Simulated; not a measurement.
# Cd3Cu2: what a guessed cell relaxes into

The task: take a trial cell of Cd3Cu2 to zero force and stress.

Computed with an electronic-structure code (DFT PBE, scalar-relativistic, plane waves, PAW, unless a step's input says otherwise).

### Step 1. The starting structure

It takes space group Pm-3m (No. 221, cubic). The conventional cell has a = 4.750 Å, b = 4.750 Å, c = 4.750 Å, α = 90.00°, β = 90.00°, γ = 90.00°. Cd (site symmetry 4/mmm) is surrounded by 2 Cu at 2.37 Å. Cu (site symmetry m-3m) is surrounded by 6 Cd at 2.37 Å. Around Cu (site symmetry m-3m) lie 12 Cd at 3.36 Å.

Coordinates:

```cif
data_structure
_symmetry_space_group_name_H-M 'P 1'
_symmetry_Int_Tables_number 1
_cell_length_a 4.7499
_cell_length_b 4.7499
_cell_length_c 4.7499
_cell_angle_alpha 90.000
_cell_angle_beta 90.000
_cell_angle_gamma 90.000
_cell_volume 107.17
loop_
_atom_site_label
_atom_site_type_symbol
_atom_site_fract_x
_atom_site_fract_y
_atom_site_fract_z
_atom_site_occupancy
Cd1 Cd 0.50000 0.00000 0.00000 1
Cd2 Cd 0.00000 0.50000 0.00000 1
Cd3 Cd 0.00000 0.00000 0.50000 1
Cu1 Cu 0.00000 0.00000 0.00000 1
Cu2 Cu 0.50000 0.50000 0.50000 1
```

Recipe of the guess: random cell by space group and Wyckoff sites (Pm-3m, No. 221). The dimensions are guesses.

### Step 2. Probe: one point on a coarse mesh

File input.yaml:

```yaml
crystal:
  lattice:
    - [4.74990657, 0.0, 0.0]
    - [0.0, 4.74990657, 0.0]
    - [0.0, 0.0, 4.74990657]
  atoms:
    - { symbol: Cd, position: [0.5, 0.0, 0.0] }
    - { symbol: Cd, position: [0.0, 0.5, 0.0] }
    - { symbol: Cd, position: [0.0, 0.0, 0.5] }
    - { symbol: Cu, position: [0.0, 0.0, 0.0] }
    - { symbol: Cu, position: [0.5, 0.5, 0.5] }
basis:
  ecutwfc: 420
kpoints:
  mp_grid: { grid: [4, 4, 4] }
hamiltonian:
  xc: pbe
scf:
  occupations: { method: gaussian, width: 0.1 }
  lower_state_search: "off"
output:
  forces: true
  stress: true
  eigenvalues: true
```

Run with:

```sh
dft run input.yaml --threads 1 --pin off --max-ram 2048MiB --backend cpu --events-out ev --progress --plain --runs-dir out
```

The log of the run, shortened:

```text
[...]
SCF converged after 9 iterations
Free energy (F): -38011.075553 eV
[...]
E sigma→0 (E₀):  -38011.070403 eV
Entropy (-TS):   -0.010301 eV (-2.060 meV/atom)
Fermi energy:    11.527235 eV
[...]
--- Forces (eV/Å), atoms counted from 1 ---
  atom   1  Cd     0.00000000    -0.00000000    -0.00000000
  atom   2  Cd     0.00000000    -0.00000000     0.00000000
  atom   3  Cd     0.00000000     0.00000000     0.00000000
  atom   4  Cu    -0.00000000    -0.00000000    -0.00000000
  atom   5  Cu     0.00000000    -0.00000000    -0.00000000
[...]
--- Stress (GPa, compression-positive) ---
        6.330945       0.000000       0.000000
        0.000000       6.330945       0.000000
        0.000000       0.000000       6.330945
  P = ⅓ Tr σ = 6.3309 GPa (63.309 kbar)
--- Band table (eV; the first three rows and the last of 10) ---
[...]
```

It took 3.2 s on 1 thread of Arm Neoverse V2, shared host; peak memory 0.37 GiB.

The probe gives pressure 6.3 GPa, largest force 0.00 eV/Å, gap on this mesh none (metal). A cheap, loose relaxation comes first.

### Step 3. A loose first relaxation

input.yaml, as its differences from that of step 2:

```diff
@@ -24 +24,6 @@
   eigenvalues: true
+relax:
+  adjacent_minimum: "off"
+  f_tol: 0.04
+  max_steps: 70
+  cell: { stress_tol: 0.4 }
```

Run with:

```sh
dft run input.yaml --threads 1 --pin off --max-ram 2048MiB --backend cpu --events-out ev --progress --plain --runs-dir out
```

The log of the run:

```text
Warning: RAYON_NUM_THREADS=1 ignored (pool sized by the plan → 1); use --threads N
Engine: dft, aarch64-unknown-linux-gnu
Pseudopotentials: kind: paw
Pseudopotential: Cd, paw, valence charge 20, recommended cutoff 420 eV (normal), Cd.paw
Pseudopotential: Cu, paw, valence charge 19, recommended cutoff 420 eV (normal), Cu.paw
Functional definition: PBE
  parameter kappa = 0.804
  parameter beta = 0.06672455060314922
  exchange = pbe_x(kappa = kappa, mu = beta*pi^2/3)
  correlation = pbe_c(beta = beta)
Crystal: 5 atoms, lattice volume = 107.166 Å³
Basis set: ecut = 420 eV, 2103 PW (Γ), exchange–correlation on 64×64×64 points (8 copies of the dense FFT grid, shifted against one another)
Bands: 59, of which v1, the nominal top of the filled ones, is band 49 counted from 1 (48 counted from 0)
Symmetry: 48 space group operations
Space group: Pm-3m (ITA 221), of the structure as read, at distance tolerance 4.7e-5 Å
k-points: 10 of 64
Non-local potential: Cd, projectors of the file, l = 0: 3, l = 1: 2, l = 2: 2, l = 3: 1
Non-local potential: Cu, projectors of the file, l = 0: 3, l = 1: 2, l = 2: 3, l = 3: 1
PAW form: soft (Blöchl's): semilocal exchange-correlation on the pseudo side does not see the compensation charge
PAW one-centre angular grid: Cd, 590 points (default); XC on 64 Gauss nodes
PAW one-centre angular grid: Cu, 590 points (default); XC on 64 Gauss nodes
Initial density: superposition of atomic densities (neutral atoms: chi_scale 0, normalization atom), corrected by the library's trained network
Initial wavefunctions: pseudopotential atomic-orbital guess
Functional: x = pbe(κ = 0.804, μ = 0.2195149727645171), c = pbe(β = 0.06672455060314922)
SCF iter   1: F=—  HF=-38011.078982 eV  |F-HF|=—  |Δ(HF+E_count)|=         —  Δρ=2.78e-3  dr2=1.71e-2  ethr=1.77e-3  ⟨swp⟩=6.1  Hψ=2092  notcnv=0  defer=1
preconditioner: auto → LDOS  [insulator: Δε(μ)=0.586 eV  Ē_g=10.840 eV  σ=0.100 eV  W_gap=0.67  n_scr=32 (ndim 8)  ℏωp=27.3 eV  f_vac=0.022  D(μ)=1.96/eV (n_scr^D=6)  ε∞_Penn≈7.4  β→1.0]
SCF iter   2: F=—  HF=-38011.078650 eV  |F-HF|=—  |Δ(HF+E_count)|=   3.32e-4  Δρ=4.81e-3  dr2=1.45e-2  ethr=1.75e-5  ⟨swp⟩=2.0  Hψ=1179  notcnv=0  defer=6
SCF iter   3: F=—  HF=-38011.080131 eV  |F-HF|=—  |Δ(HF+E_count)|=   1.48e-3  Δρ=5.73e-3  dr2=2.19e-2  ethr=1.48e-5  ⟨swp⟩=2.0  Hψ=1119  notcnv=0  defer=6
SCF iter   4: F=—  HF=-38011.076739 eV  |F-HF|=—  |Δ(HF+E_count)|=   3.39e-3  Δρ=2.85e-3  dr2=5.49e-3  ethr=1.48e-5  ⟨swp⟩=2.0  Hψ=696  notcnv=0  defer=5
SCF iter   5: F=—  HF=-38011.075651 eV  |F-HF|=—  |Δ(HF+E_count)|=   1.09e-3  Δρ=5.29e-4  dr2=2.21e-4  ethr=5.60e-6  ⟨swp⟩=2.0  Hψ=688  notcnv=0  defer=4
SCF iter   6: F=—  HF=-38011.075628 eV  |F-HF|=—  |Δ(HF+E_count)|=   2.36e-5  Δρ=1.23e-4  dr2=1.28e-5  ethr=2.26e-7  ⟨swp⟩=2.1  Hψ=810  notcnv=0  defer=4
SCF iter   7: F=—  HF=-38011.075553 eV  |F-HF|=—  |Δ(HF+E_count)|=   7.45e-5  Δρ=4.65e-5  dr2=1.73e-6  ethr=1.30e-8  ⟨swp⟩=2.0  Hψ=709  notcnv=0  defer=4
SCF iter   8: F=—  HF=-38011.075553 eV  |F-HF|=—  |Δ(HF+E_count)|=   3.06e-7  Δρ=1.36e-5  dr2=1.70e-7  ethr=1.76e-9  ⟨swp⟩=2.0  Hψ=694  notcnv=0  defer=4
SCF iter   9: F=-38011.075553 eV  HF=-38011.075553 eV  |F-HF|=5.89e-9  |Δ(HF+E_count)|=   2.50e-9  Δρ=2.86e-6  dr2=6.14e-9  ethr=1.02e-10  ⟨swp⟩=8.8  Hψ=2182  notcnv=0
SCF 1 converged in 9 iterations: F = -38011.075553 eV  dr2 = 6.14e-9
relax step   1: F+E_penalty+E_count = -38011.07555332 eV  Δ(F+E_penalty+E_count) = +0.000e0 eV  max|allowed force component| = 2.015e-28 eV/Å  Δτ_max = 0.0000 Å  P = +6.331 GPa  Ω = 107.166 Å³  (9 SCF iters, dr2 threshold 1.00e-7 eV, accepted)
Crystal: 5 atoms, lattice volume = 115.540 Å³
Basis set: ecut = 420 eV, 2301 PW (Γ), exchange–correlation on 64×64×64 points (8 copies of the dense FFT grid, shifted against one another)
Initial density: handed on by an earlier stage of this run
Initial wavefunctions: those handed on with the density
iter 1 solved again at ethr=1.41e-4 eV; its pass at ethr=3.10e-3 eV (dr2=1.38e-1 eV) is discarded
SCF iter   1: F=—  HF=-38011.299469 eV  |F-HF|=—  |Δ(HF+E_count)|=         —  Δρ=1.23e-2  dr2=1.41e-1  ethr=1.41e-4  ⟨swp⟩=1.9  Hψ=2644  notcnv=0
preconditioner: auto → LDOS  [insulator: Δε(μ)=0.527 eV  Ē_g=10.539 eV  σ=0.100 eV  W_gap=0.67  n_scr=32 (ndim 8)  ℏωp=26.3 eV  f_vac=0.031  D(μ)=1.93/eV (n_scr^D=6)  ε∞_Penn≈7.2  β→1.0]
SCF iter   2: F=—  HF=-38011.489777 eV  |F-HF|=—  |Δ(HF+E_count)|=   1.90e-1  Δρ=4.13e-2  dr2=1.26e0  ethr=1.41e-4  ⟨swp⟩=3.0  Hψ=1331  notcnv=0  recentre
SCF iter   3: F=—  HF=-38011.277860 eV  |F-HF|=—  |Δ(HF+E_count)|=   2.12e-1  Δρ=5.31e-3  dr2=2.49e-2  ethr=1.41e-4  ⟨swp⟩=2.3  Hψ=1245  notcnv=0  defer=23
SCF iter   4: F=—  HF=-38011.273242 eV  |F-HF|=—  |Δ(HF+E_count)|=   4.62e-3  Δρ=1.31e-3  dr2=1.84e-3  ethr=2.54e-5  ⟨swp⟩=2.0  Hψ=719  notcnv=0  defer=23
SCF iter   5: F=—  HF=-38011.273109 eV  |F-HF|=—  |Δ(HF+E_count)|=   1.33e-4  Δρ=5.12e-4  dr2=1.90e-4  ethr=1.88e-6  ⟨swp⟩=2.0  Hψ=689  notcnv=0  defer=23
SCF iter   6: F=—  HF=-38011.273229 eV  |F-HF|=—  |Δ(HF+E_count)|=   1.21e-4  Δρ=3.20e-4  dr2=7.95e-5  ethr=1.94e-7  ⟨swp⟩=2.2  Hψ=784  notcnv=0  defer=23
SCF iter   7: F=—  HF=-38011.273226 eV  |F-HF|=—  |Δ(HF+E_count)|=   2.84e-6  Δρ=4.25e-5  dr2=1.51e-6  ethr=8.12e-8  ⟨swp⟩=2.0  Hψ=660  notcnv=0  defer=23
SCF iter   8: F=-38011.273227 eV  HF=-38011.273227 eV  |F-HF|=3.42e-8  |Δ(HF+E_count)|=   9.61e-7  Δρ=9.86e-6  dr2=1.09e-7  ethr=5.10e-10  ⟨swp⟩=8.9  Hψ=2410  notcnv=0
SCF 2 converged in 8 iterations: F = -38011.273227 eV  dr2 = 1.09e-7
relax step   2: F+E_penalty+E_count = -38011.27322730 eV  Δ(F+E_penalty+E_count) = -1.977e-1 eV  max|allowed force component| = 5.675e-29 eV/Å  Δτ_max = 0.0000 Å  P = +1.692 GPa  Ω = 115.540 Å³  energy of the carried Pulay correction = -3.506e-3 eV  (8 SCF iters, dr2 threshold 5.00e-7 eV, accepted)
Crystal: 5 atoms, lattice volume = 118.927 Å³
Basis set: ecut = 420 eV, 2325 PW (Γ), exchange–correlation on 64×64×64 points (8 copies of the dense FFT grid, shifted against one another)
iter 1 solved again at ethr=2.11e-5 eV; its pass at ethr=3.10e-3 eV (dr2=2.07e-2 eV) is discarded
SCF iter   1: F=—  HF=-38011.296201 eV  |F-HF|=—  |Δ(HF+E_count)|=         —  Δρ=4.75e-3  dr2=2.13e-2  ethr=2.11e-5  ⟨swp⟩=1.7  Hψ=2520  notcnv=0
preconditioner: auto → LDOS  [insulator: Δε(μ)=0.507 eV  Ē_g=10.345 eV  σ=0.100 eV  W_gap=0.67  n_scr=32 (ndim 8)  ℏωp=25.9 eV  f_vac=0.036  D(μ)=1.93/eV (n_scr^D=6)  ε∞_Penn≈7.3  β→1.0]
SCF iter   2: F=—  HF=-38011.324285 eV  |F-HF|=—  |Δ(HF+E_count)|=   2.81e-2  Δρ=1.52e-2  dr2=1.74e-1  ethr=2.11e-5  ⟨swp⟩=2.9  Hψ=1204  notcnv=0  recentre
SCF iter   3: F=—  HF=-38011.292987 eV  |F-HF|=—  |Δ(HF+E_count)|=   3.13e-2  Δρ=2.02e-3  dr2=3.52e-3  ethr=2.11e-5  ⟨swp⟩=2.0  Hψ=1236  notcnv=0  defer=18
SCF iter   4: F=—  HF=-38011.292365 eV  |F-HF|=—  |Δ(HF+E_count)|=   6.22e-4  Δρ=6.00e-4  dr2=3.69e-4  ethr=3.59e-6  ⟨swp⟩=2.0  Hψ=647  notcnv=0  defer=18
SCF iter   5: F=—  HF=-38011.292548 eV  |F-HF|=—  |Δ(HF+E_count)|=   1.82e-4  Δρ=1.73e-4  dr2=2.49e-5  ethr=3.77e-7  ⟨swp⟩=2.0  Hψ=628  notcnv=0  defer=18
SCF iter   6: F=—  HF=-38011.292558 eV  |F-HF|=—  |Δ(HF+E_count)|=   1.03e-5  Δρ=1.30e-4  dr2=1.29e-5  ethr=2.54e-8  ⟨swp⟩=2.1  Hψ=858  notcnv=0  defer=18
SCF iter   7: F=-38011.292555 eV  HF=-38011.292555 eV  |F-HF|=2.35e-8  |Δ(HF+E_count)|=   2.74e-6  Δρ=1.24e-5  dr2=1.20e-7  ethr=5.10e-10  ⟨swp⟩=7.3  Hψ=2931  notcnv=0
SCF 3 converged in 7 iterations: F = -38011.292555 eV  dr2 = 1.20e-7
relax step   3: F+E_penalty+E_count = -38011.29255519 eV  Δ(F+E_penalty+E_count) = -1.933e-2 eV  max|allowed force component| = 5.047e-29 eV/Å  Δτ_max = 0.0000 Å  P = +0.302 GPa  Ω = 118.927 Å³  energy of the carried Pulay correction = -4.851e-3 eV  (7 SCF iters, dr2 threshold 5.00e-7 eV, accepted)
Basis set: ecut = 420 eV, 2325 PW (Γ), exchange–correlation on 72×72×72 points (8 copies of the dense FFT grid, shifted against one another)
Initial wavefunctions: pseudopotential atomic-orbital guess (no wavefunctions were taken with the density)
iter 1 solved again at ethr=1.45e-7 eV; its pass at ethr=3.10e-3 eV (dr2=1.42e-4 eV) is discarded
SCF iter   1: F=—  HF=-38011.286042 eV  |F-HF|=—  |Δ(HF+E_count)|=         —  Δρ=9.51e-4  dr2=3.64e-5  ethr=1.45e-7  ⟨swp⟩=3.0  Hψ=3485  notcnv=0
preconditioner: auto → LDOS  [insulator: Δε(μ)=0.508 eV  Ē_g=10.316 eV  σ=0.100 eV  W_gap=0.67  n_scr=32 (ndim 8)  ℏωp=25.9 eV  f_vac=0.036  D(μ)=1.93/eV (n_scr^D=6)  ε∞_Penn≈7.3  β→1.0]
SCF iter   2: F=—  HF=-38011.296484 eV  |F-HF|=—  |Δ(HF+E_count)|=   1.04e-2  Δρ=1.47e-4  dr2=1.89e-5  ethr=3.72e-8  ⟨swp⟩=2.0  Hψ=1063  notcnv=0
SCF iter   3: F=—  HF=-38011.296468 eV  |F-HF|=—  |Δ(HF+E_count)|=   1.59e-5  Δρ=1.71e-4  dr2=2.13e-5  ethr=1.93e-8  ⟨swp⟩=2.0  Hψ=1073  notcnv=0
SCF iter   4: F=—  HF=-38011.296485 eV  |F-HF|=—  |Δ(HF+E_count)|=   1.67e-5  Δρ=5.70e-5  dr2=2.60e-6  ethr=1.93e-8  ⟨swp⟩=2.0  Hψ=709  notcnv=0
SCF iter   5: F=—  HF=-38011.296479 eV  |F-HF|=—  |Δ(HF+E_count)|=   6.03e-6  Δρ=1.57e-5  dr2=2.26e-7  ethr=2.65e-9  ⟨swp⟩=2.4  Hψ=953  notcnv=0
SCF iter   6: F=—  HF=-38011.296479 eV  |F-HF|=—  |Δ(HF+E_count)|=   6.17e-8  Δρ=9.99e-6  dr2=7.39e-8  ethr=2.30e-10  ⟨swp⟩=2.1  Hψ=894  notcnv=0
SCF iter   7: F=—  HF=-38011.296479 eV  |F-HF|=—  |Δ(HF+E_count)|=   9.85e-9  Δρ=6.12e-6  dr2=2.87e-8  ethr=7.54e-11  ⟨swp⟩=1.4  Hψ=729  notcnv=0
SCF iter   8: F=—  HF=-38011.296479 eV  |F-HF|=—  |Δ(HF+E_count)|=   3.14e-9  Δρ=2.37e-6  dr2=4.14e-9  ethr=2.92e-11  ⟨swp⟩=2.0  Hψ=647  notcnv=0
SCF iter   9: F=-38011.296479 eV  HF=-38011.296479 eV  |F-HF|=3.64e-11  |Δ(HF+E_count)|=  2.55e-10  Δρ=2.76e-7  dr2=5.07e-11  ethr=3.27e-12  ⟨swp⟩=4.0  Hψ=1674  notcnv=0
SCF 4 converged in 9 iterations: F = -38011.296479 eV  dr2 = 5.07e-11
relax step   4: F+E_penalty+E_count = -38011.29647909 eV  Δ(F+E_penalty+E_count) = -3.924e-3 eV  max|allowed force component| = 1.593e-29 eV/Å  Δτ_max = 0.0000 Å  P = +0.282 GPa  Ω = 118.927 Å³  stress off target by 2.82e-1 GPa  SCF on the basis re-selected at this cell (its energy is not comparable with the rows above)  (9 SCF iters)
basis re-selected at this cell: Δ(F+E_penalty+E_count) = -3.924e-3 eV, ΔP = -0.020 GPa vs the last step (what re-selecting the basis moved, of the pressure what is left beyond the Pulay correction that the steps carried, after the strain that the cell walked since its last selection, with what the two solves' SCF thresholds leave and, on support functions, any second-order correction that the steps lacked; it is no measure of the basis error at this ecutwfc). The dense FFT grid was sized anew with the basis: this SCF ran on 36×36×36 points, the steps before it on 32×32×32, so part of this shift can come from that change (see relax.cell in the input reference). This SCF's stress stands 2.82e-1 GPa from its target on what of the cell is left free (relax.cell.stress_tol is 4.00e-1 GPa) and its largest allowed force component is 1.59e-29 eV/Å (relax.f_tol is 4.00e-2 eV/Å): within both
SCF converged after 9 iterations
Free energy (F): -38011.296479 eV
Harris-Foulkes:  -38011.296479 eV  (|F-HF|=3.64e-11)
Internal energy: -38011.286837 eV  (E = F + TS)
E sigma→0 (E₀):  -38011.291658 eV
Entropy (-TS):   -0.009642 eV (-1.928 meV/atom)
Fermi energy:    10.073120 eV
--- Per-component energies (eV) ---
  E_band       = -2382.669601
  E_kinetic    = 2113.632227
  E_local      = -21209.472243  (includes V_loc(G=0)·N_el)
  E_nonlocal   = 889.498975
  E_hartree    = 9628.922868
  E_xc         = -705.156364
  E_vxc        = -890.229891  (∫ρ·V_xc dr)
  E_paw        = -15585.450295  (= ΣΔE_a)
  E_vpaw       = -2543.944414  (= ΣTr[D̂ρ^β])
  E_aug_tail   = 0.000514  (compensation charges beyond the density's cutoff)
  E_ewald      = -13143.262520
  E_smearing   = -0.009642  (= −TS)
  E_closure    = -0.000000  (closes the sum)
  Σ components = -38011.296479   (vs F -38011.296479, Δ=0.00e0)
--- Forces (eV/Å), atoms counted from 1 ---
  atom   1  Cd     0.00000000    -0.00000000    -0.00000000
  atom   2  Cd     0.00000000    -0.00000000    -0.00000000
  atom   3  Cd    -0.00000000     0.00000000    -0.00000000
  atom   4  Cu    -0.00000000     0.00000000     0.00000000
  atom   5  Cu    -0.00000000    -0.00000000     0.00000000
  max |Σ_I F_I| component: 2.31e-29 eV/Å
--- Stress (GPa, compression-positive) ---
        0.282022       0.000000       0.000000
        0.000000       0.282022       0.000000
        0.000000       0.000000       0.282022
  P = ⅓ Tr σ = 0.2820 GPa (2.820 kbar)
--- Band table (eV; the first three rows and the last of 10) ---
  k-point 0: bands = ["-103.0433", "-101.2576", "-92.4276", "-92.4272", "-92.4272", "-60.4218", "-60.4218", "-60.4218", "-58.6660", "-58.6660", "-58.6660", "-53.5164", "-53.5164", "-53.5164", "-53.4638", "-53.4638", "-53.4638", "-53.4634", "-53.4634", "-53.4634", "0.5824", "1.1988", "1.1988", "1.1988", "1.3799", "1.3799", "1.5949", "1.5949", "1.8127", "1.8127", "1.8127", "2.0164", "2.0164", "2.0164", "2.0282", "3.1702", "6.6095", "6.6095", "7.0438", "7.0438", "7.0438", "8.4479", "8.4479", "8.5510", "8.5510", "8.5510", "9.4569", "9.4569", "9.4569", "10.5767", "11.3714", "11.3714", "15.0362", "15.0362", "15.0362", "16.0784", "16.0784", "16.0784", "17.9495"]
  k-point 1: bands = ["-103.0433", "-101.2576", "-92.4275", "-92.4272", "-92.4272", "-60.4218", "-60.4218", "-60.4214", "-58.6660", "-58.6660", "-58.6660", "-53.5171", "-53.5164", "-53.5164", "-53.4639", "-53.4637", "-53.4637", "-53.4635", "-53.4635", "-53.4634", "0.7134", "1.2129", "1.3050", "1.3050", "1.3823", "1.4035", "1.6093", "1.6552", "1.7988", "1.8018", "1.8018", "1.8958", "1.8958", "1.9815", "2.0165", "3.5094", "6.3925", "6.6298", "6.9496", "6.9496", "7.0421", "7.2369", "8.4410", "8.4647", "8.4647", "8.5494", "8.5600", "10.0427", "10.0427", "10.9479", "11.5095", "13.5484", "14.0743", "14.0743", "14.2771", "14.7807", "16.1526", "16.1526", "18.9262"]
  k-point 2: bands = ["-103.0433", "-101.2576", "-92.4275", "-92.4273", "-92.4272", "-60.4218", "-60.4218", "-60.4210", "-58.6660", "-58.6660", "-58.6660", "-53.5177", "-53.5164", "-53.5164", "-53.4639", "-53.4637", "-53.4637", "-53.4636", "-53.4636", "-53.4634", "0.8418", "1.2277", "1.3848", "1.4378", "1.5323", "1.5323", "1.6228", "1.6260", "1.6260", "1.7456", "1.7842", "1.8193", "1.8193", "1.9047", "2.0165", "4.2580", "5.3041", "6.5736", "6.6509", "6.8699", "6.8699", "7.0404", "8.4100", "8.4100", "8.4338", "8.5477", "8.5607", "10.8800", "10.8800", "11.2002", "11.7122", "12.7258", "12.8097", "12.8097", "13.8784", "17.0176", "17.0176", "17.9706", "18.4325"]
  k-point 9: bands = ["-103.0433", "-101.2576", "-92.4273", "-92.4273", "-92.4273", "-60.4210", "-60.4210", "-60.4210", "-58.6660", "-58.6660", "-58.6660", "-53.5224", "-53.5154", "-53.5154", "-53.4659", "-53.4659", "-53.4659", "-53.4615", "-53.4615", "-53.4615", "1.2110", "1.2110", "1.2110", "1.5134", "1.5828", "1.5828", "1.5828", "1.6680", "1.6680", "1.6680", "1.8795", "1.8795", "1.9995", "1.9995", "1.9995", "6.0711", "6.5185", "6.5185", "6.5288", "6.5288", "6.5288", "7.4244", "7.4244", "7.4244", "8.5734", "8.5734", "8.9620", "8.9620", "8.9620", "9.7760", "9.7784", "9.7784", "9.7784", "20.0220", "20.0220", "20.3083", "20.3083", "20.3083", "20.4308"]
--- Relaxed structure (3 steps of the walk, 3 accepted, 1 SCFs on fresh bases) ---
  F+E_penalty+E_count = -38011.29647909 eV   max|allowed force component| = 1.593e-29 eV/Å   (the final SCF, on the basis selected at the relaxed cell)
  cell:  # Å, volume = 118.9269 Å³
    - [4.9176770399050636, 5.165905840413679e-34, 1.6691392851356043e-33]
    - [5.165905840413679e-34, 4.9176770399050636, -1.2839532962581572e-34]
    - [1.1555579666323417e-33, -1.2839532962581572e-34, 4.9176770399050636]
  atoms:
    - { symbol: Cd, position: [0.5, 3.5900716074924955e-37, -7.180143215095323e-37] }
    - { symbol: Cd, position: [3.209946378968763e-36, 0.5, -1.1403756871088285e-36] }
    - { symbol: Cd, position: [3.209946378974921e-36, -6.335420481430912e-38, 0.5] }
    - { symbol: Cu, position: [-2.703112739040058e-36, 9.925492091285682e-37, -5.068336387744476e-37] }
    - { symbol: Cu, position: [0.5, 0.5, 0.5] }
```

Wall time 16 s (1 thread of Arm Neoverse V2, shared host); peak memory 0.4 GiB.

Relaxation path:

| step | energy from step 1 (eV/cell) | largest force component (eV/Å) | pressure (GPa) | volume (Å³) |
| --- | --- | --- | --- | --- |
| 1 | 0.0000 | 0.0000 | 6.33 | 107.17 |
| 2 | -0.1977 | 0.0000 | 1.69 | 115.54 |
| 3 | -0.2170 | 0.0000 | 0.30 | 118.93 |
| 4 | -0.2209 | 0.0000 | 0.28 | 118.93 |

Step 1 is the start. Step 4 repeats the geometry before it on a plane-wave basis chosen anew for that cell, so its energy need not be comparable with the rows above.

|  | before | after | change |
| --- | --- | --- | --- |
| a (Å) | 4.750 | 4.918 | +3.5 % |
| b (Å) | 4.750 | 4.918 | +3.5 % |
| c (Å) | 4.750 | 4.918 | +3.5 % |
| volume (Å³/atom) | 21.43 | 23.79 | +11.0 % |
| shortest distance (Å) | 2.375 | 2.459 | +3.5 % |
| space group (0.01 Å) | Pm-3m | Pm-3m | same |

Forces and stress were held to the start's 48 operations: a distortion of lower symmetry was not tested.

(Continued in part 2 of 3.)
